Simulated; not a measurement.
ClH3INSi, SMILES N[SiH](Cl)I, a short molecular-dynamics run

Computed with the Python package of the program (0.2.0).

At the Python prompt:
```pycon
>>> import warnings
>>> import dft as az
>>> import numpy as np
>>> warnings.simplefilter("ignore", az.DeckWarning)
>>> geometry_ang = [
...     ("N", (0.2937, 1.0853, 0.0966)),
...     ("Si", (0.0013, -0.5351, 0.3157)),
...     ("Cl", (1.7415, -1.5045, 0.04)),
...     ("I", (-1.5277, -1.2252, -1.3713)),
...     ("H", (-0.6577, 1.5807, 0.0053)),
...     ("H", (0.6926, 1.283, -0.819)),
...     ("H", (-0.4825, -0.7522, 1.6871)),
... ]
>>> clh3insi = az.Crystal.molecule()
>>> for symbol, xyz in geometry_ang:
...     clh3insi = clh3insi.atom(symbol, xyz)
...
>>> model = (
...     clh3insi.calculation()
...     .basis(gaussian="def2-SVP")
...     .functional("hf")
...     .md("nvt_nose_hoover", timestep=0.5, steps=20, temperature=200, initial_velocities="maxwell_boltzmann", seed=81, thermostat_time=10)
... )
>>> frames = []
>>> model.session().plan().execute(on_event=lambda e: frames.append(e["data"]) if e["event"] == "md_step" else None)
<dft.RunOutcome object at 0x...>
>>> print("t (fs)   E_pot (eV)      E_kin (eV)   T (K)   d(0-1) (A)")
t (fs)   E_pot (eV)      E_kin (eV)   T (K)   d(0-1) (A)
>>> for f in frames[::1]:
...     xyz = np.array(f["positions_ang"])
...     print(f"{f['time_fs']:6.2f} {f['lagrangian_ev']:14.5f} {f['e_kin_ev']:10.5f} {f['temperature_k']:8.1f} {np.linalg.norm(xyz[0] - xyz[1]):9.4f}")
...
  0.00   -29962.69764    0.12926    200.0    1.6611
  0.50   -29962.70564    0.13728    212.4    1.6593
  1.00   -29962.73097    0.16226    251.1    1.6582
  1.50   -29962.76902    0.19941    308.5    1.6577
  2.00   -29962.81094    0.23960    370.7    1.6579
  2.50   -29962.84574    0.27148    420.0    1.6586
  3.00   -29962.86417    0.28567    442.0    1.6597
  3.50   -29962.86435    0.28054    434.1    1.6613
  4.00   -29962.85572    0.26573    411.2    1.6631
  4.50   -29962.85604    0.25847    399.9    1.6651
  5.00   -29962.87941    0.27163    420.3    1.6671
  5.50   -29962.92420    0.30256    468.1    1.6692
  6.00   -29962.97346    0.33412    517.0    1.6714
  6.50   -29963.00773    0.34752    537.7    1.6737
  7.00   -29963.01746    0.33462    517.7    1.6761
  7.50   -29963.00576    0.30048    464.9    1.6787
  8.00   -29962.98352    0.25779    398.9    1.6816
  8.50   -29962.96286    0.21958    339.8    1.6846
  9.00   -29962.95278    0.19466    301.2    1.6879
  9.50   -29962.95720    0.18605    287.9    1.6914
 10.00   -29962.97467    0.19139    296.1    1.6950
>>> kept = np.array([f["conserved_ev"] for f in frames])
>>> print(f"conserved energy moves by at most {1000 * np.ptp(kept):.3f} meV")
conserved energy moves by at most 3.233 meV
```

Caveats:
- These settings explore the input space; basis and method may be short of convergence.
- The trajectory is only some femtoseconds long, so its temperature is not equilibrated; where the script doesn't relax first, it starts from a rough generated geometry.
- def2 sets replace the cores of elements past krypton by effective core potentials.
- The temperature counts the internal degrees of freedom alone.
- Wall time of the script: 30 s on 1 thread of AMD EPYC 9R45 (Zen 5), on a shared host, peak memory 0.27 GiB.

(Lines on the test bed's own set-up are left out of the output.)
